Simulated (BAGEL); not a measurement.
**HF/3-21G (density fitting with qzvpp-jkfit) run of AlH2OF3 (SMILES [OH2+][Al-]([F])([F])[F])**

What is the vertical singlet–triplet gap of AlH2OF3 at HF/3-21G (density fitting with qzvpp-jkfit)? 

The calculation is run with BAGEL 1.2.2.

1 further run of the same task is left out (set aside as unsound or not needed).

### Step 1. The molecule

The species is AlH2OF3 (7 atoms), meant as a singlet with charge 0. As SMILES, `[OH2+][Al-]([F])([F])[F]`. Geometry: relaxed at PBE0-D4/def2-TZVP.

Bond lengths: O1–Al2 1.937 Å, Al2–F3 1.655 Å, Al2–F4 1.644 Å, Al2–F5 1.655 Å, O1–H6 0.965 Å, O1–H7 0.965 Å. Angles: O1–Al2–F3 96.2°, O1–Al2–F4 105.3°, O1–Al2–F5 96.2°, F3–Al2–F4 117.2°, F3–Al2–F5 118.0°, F4–Al2–F5 117.2°, Al2–O1–H6 112.3°, Al2–O1–H7 112.3°, H6–O1–H7 108.5°.

### Step 2. The energy at HF/3-21G (density fitting with qzvpp-jkfit)

File job.json:

```json
{ "bagel": [

{
  "title": "molecule",
  "basis": "3-21g",
  "df_basis": "qzvpp-jkfit",
  "angstrom": true,
  "geometry": [
    { "atom": "O", "xyz": [      -0.871000,       0.586100,       0.358000 ] },
    { "atom": "Al", "xyz": [       0.496000,      -0.551000,      -0.409900 ] },
    { "atom": "F", "xyz": [       0.962500,      -1.255200,       1.013300 ] },
    { "atom": "F", "xyz": [      -0.290400,      -1.501300,      -1.496900 ] },
    { "atom": "F", "xyz": [       1.430100,       0.675100,      -1.012400 ] },
    { "atom": "H", "xyz": [      -0.962400,       0.456200,       1.310000 ] },
    { "atom": "H", "xyz": [      -0.703600,       1.522000,       0.192000 ] }
  ]
},

{ "title": "hf" },

{ "title": "print", "file": "orbitals.molden", "orbitals": true }

]}
```

Command:

```console
$ BAGEL_NUM_THREADS=1 BAGEL job.json > job.out
```

The program printed:

```text
* using 1 threads per process

  ===============================================================
  ===============================================================

  *** Geometry ***

  { "atom" : "O", "xyz" : [     -1.645951,      1.107568,      0.676522 ] },
  { "atom" : "Al", "xyz" : [      0.937304,     -1.041239,     -0.774599 ] },
  { "atom" : "F", "xyz" : [      1.818861,     -2.371984,      1.914859 ] },
  { "atom" : "F", "xyz" : [     -0.548776,     -2.837046,     -2.828731 ] },
  { "atom" : "F", "xyz" : [      2.702497,      1.275754,     -1.913159 ] },
  { "atom" : "H", "xyz" : [     -1.818672,      0.862093,      2.475541 ] },
  { "atom" : "H", "xyz" : [     -1.329611,      2.876163,      0.362827 ] },

  Number of auxiliary basis functions:      472

  Since a DF basis is specified, we compute 2- and 3-index integrals:
    o Being stored without compression. Storage requirement is 0.011 GB

  Number of basis functions:       53
  Number of electrons      :       50

    * METHOD: MOLECULE                             0.14

  *** RHF ***

  === Nuclear Repulsion ===
   252.1743208248

      * DIIS with orbital gradients will be used.

  === RHF iteration (3-21g) ===
      0       -612.93197610          0.03593039           0.04
      1       -613.13532763          0.01893376           0.04
      2       -613.20041338          0.00100145           0.04
      3       -613.20083947          0.00025166           0.04
      4       -613.20085603          0.00008761           0.04
      5       -613.20085892          0.00001310           0.04
      6       -613.20085900          0.00000243           0.04
      7       -613.20085901          0.00000078           0.04
      8       -613.20085901          0.00000024           0.04
      9       -613.20085901          0.00000006           0.03
     10       -613.20085901          0.00000002           0.03
     11       -613.20085901          0.00000001           0.03
    * SCF iteration converged.

    * Permanent dipole moment:
           (    1.095702,    -1.626828,    -1.297495) a.u.

    * METHOD: HF                                   0.53

    * METHOD: PRINT                                0.00

  ===============================================================
```

It took 0.84 s on 1 thread of Arm Neoverse V2, shared host.

### Step 3. The triplet

File hf.json:

```json
{ "bagel" : [

{
  "title" : "molecule",
  "basis" : "3-21g",
  "df_basis" : "qzvpp-jkfit",
  "angstrom" : true,
  "geometry" : [
    { "atom" : "O", "xyz" : [   -0.871000,    0.586100,    0.358000 ] },
    { "atom" : "Al", "xyz" : [    0.496000,   -0.551000,   -0.409900 ] },
    { "atom" : "F", "xyz" : [    0.962500,   -1.255200,    1.013300 ] },
    { "atom" : "F", "xyz" : [   -0.290400,   -1.501300,   -1.496900 ] },
    { "atom" : "F", "xyz" : [    1.430100,    0.675100,   -1.012400 ] },
    { "atom" : "H", "xyz" : [   -0.962400,    0.456200,    1.310000 ] },
    { "atom" : "H", "xyz" : [   -0.703600,    1.522000,    0.192000 ] }
  ]
},
{
  "title" : "uhf",
  "charge" : 0,
  "nopen" : 2
},
{
  "title" : "print",
  "file" : "orbitals.molden",
  "orbitals" : true
}

]}
```

Command:

```console
$ BAGEL_NUM_THREADS=1 BAGEL hf.json > hf.out
```

The program printed:

```text
* using 1 threads per process

  ===============================================================
  ===============================================================

  *** Geometry ***

  { "atom" : "O", "xyz" : [     -1.645951,      1.107568,      0.676522 ] },
  { "atom" : "Al", "xyz" : [      0.937304,     -1.041239,     -0.774599 ] },
  { "atom" : "F", "xyz" : [      1.818861,     -2.371984,      1.914859 ] },
  { "atom" : "F", "xyz" : [     -0.548776,     -2.837046,     -2.828731 ] },
  { "atom" : "F", "xyz" : [      2.702497,      1.275754,     -1.913159 ] },
  { "atom" : "H", "xyz" : [     -1.818672,      0.862093,      2.475541 ] },
  { "atom" : "H", "xyz" : [     -1.329611,      2.876163,      0.362827 ] },

  Number of auxiliary basis functions:      472

  Since a DF basis is specified, we compute 2- and 3-index integrals:
    o Being stored without compression. Storage requirement is 0.011 GB

  Number of basis functions:       53
  Number of electrons      :       50

    * METHOD: MOLECULE                             0.14

  *** Open-shell HF ***

  === Nuclear Repulsion ===
   252.1743208248

      * DIIS with orbital gradients will be used.

  === UHF iteration (3-21g) ===
      0       -612.42411144          0.07105638           0.08
      1       -612.64971962          0.05468976           0.08
      2       -612.76565689          0.03746471           0.08
      3       -612.84065294          0.00444054           0.08
      4       -612.85178916          0.00176205           0.08
      5       -612.85416911          0.00075988           0.08
      6       -612.85436412          0.00029232           0.07
      7       -612.85442451          0.00017345           0.07
      8       -612.85444265          0.00011494           0.08
      9       -612.85444802          0.00009450           0.08
     10       -612.85445743          0.00003021           0.07
     11       -612.85445824          0.00001146           0.07
     12       -612.85445837          0.00000377           0.08
     13       -612.85445839          0.00000138           0.08
     14       -612.85445840          0.00000058           0.07
     15       -612.85445840          0.00000028           0.07
     16       -612.85445840          0.00000016           0.07
     17       -612.85445840          0.00000012           0.07
     18       -612.85445840          0.00000009           0.08
     19       -612.85445840          0.00000005           0.07
     20       -612.85445840          0.00000002           0.07
     21       -612.85445840          0.00000001           0.08
    * SCF iteration converged.

    * S^2 (UHF) is 2.0033

    * Permanent dipole moment:
           (    1.276810,    -1.017032,    -0.673625) a.u.

    * METHOD: UHF                                  1.75

    * METHOD: PRINT                                0.00

  ===============================================================
```

Wall time 2.1 s (1 thread of Arm Neoverse V2, shared host).

### Step 4. Outcome

Level: HF/3-21G (density fitting with qzvpp-jkfit).

| quantity | value |
| --- | --- |
| singlet: total energy | -613.20086 Eh |
| singlet: dipole moment | 5.98 D |
| singlet: HOMO energy | -15.11 eV |
| singlet: LUMO energy | 3.57 eV |
| singlet: HOMO–LUMO gap | 18.67 eV |
| triplet: total energy | -612.85446 Eh |
| triplet: dipole moment | 4.49 D |
| triplet: ⟨S²⟩ | 2.003 |
| vertical energy of the triplet above the singlet | 9.426 eV |

What this shows: At this shape the triplet lies 9.43 eV (909 kJ/mol) above the singlet.
